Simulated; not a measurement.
This script makes vertical spin-state energies of CH3AlFN, SMILES N=[CH][AlH][F] with the program's Python interface.

`spin.py`:
```python
import warnings

import dft as az

warnings.simplefilter("ignore", az.DeckWarning)

mol = (
    az.Crystal.molecule()
    .atom("N", (-0.8332, 1.4154, 0.3324))
    .atom("C", (0.1063, 0.6996, 0.6174))
    .atom("Al", (0.4102, -0.9926, -0.3546))
    .atom("F", (-0.5853, -1.4984, -1.6722))
    .atom("H", (-1.5395, 1.2041, -0.4484))
    .atom("H", (0.7864, 1.0086, 1.413))
    .atom("H", (1.7163, -1.9048, 0.0666))
)

job = mol.calculation()
job = job.basis(gaussian="6-31G")
job = job.functional("r2SCAN", dispersion="d3bj")
job = job.accuracy("high")
found = {}
for unpaired in [0, 2]:
    rep = job.spin("collinear", total=unpaired).run().report
    s = unpaired / 2
    found[unpaired] = rep["free_energy_ev"]
    print(f"2S+1 = {unpaired + 1}: E = {found[unpaired]:.5f} eV, <S^2> = {abs(rep['mean_field']['state']['spin_squared']):.3f} (pure state {s * (s + 1):.2f})")
lowest = min(found, key=found.get)
for unpaired, e in found.items():
    print(f"multiplicity {unpaired + 1}: {23.060548 * (e - found[lowest]):.1f} kcal/mol above the lowest")
```

Which spin state is lowest at this geometry, and how far above lie the others?

In order: multiplicity 1 (+0.00 eV) and multiplicity 3 (+1.97 eV), all at the one geometry.

The run itself:

```console
$ python spin.py
2S+1 = 1: E = -11884.05352 eV, <S^2> = 0.000 (pure state 0.00)
2S+1 = 3: E = -11882.08573 eV, <S^2> = 2.006 (pure state 2.00)
multiplicity 1: 0.0 kcal/mol above the lowest
multiplicity 3: 45.4 kcal/mol above the lowest
```

Caveats:
- These settings explore the input space; basis and method may be short of convergence.
- The geometry is a force-field or estimated start, not a minimum of this method, and the basis set is short of its limit. All parts are taken at fixed geometry, without zero-point energy.
- A dispersion term here runs with damping parameters fitted for another variant or functional.
- The script silences the warnings on its input, which a real study should read.
- Hardware and time: 13 s on 1 thread of Intel(R) Xeon(R) 6975P-C (Granite Rapids), on a shared host, peak memory 0.39 GiB.

(Lines on the test bed's own set-up are left out of the output.)
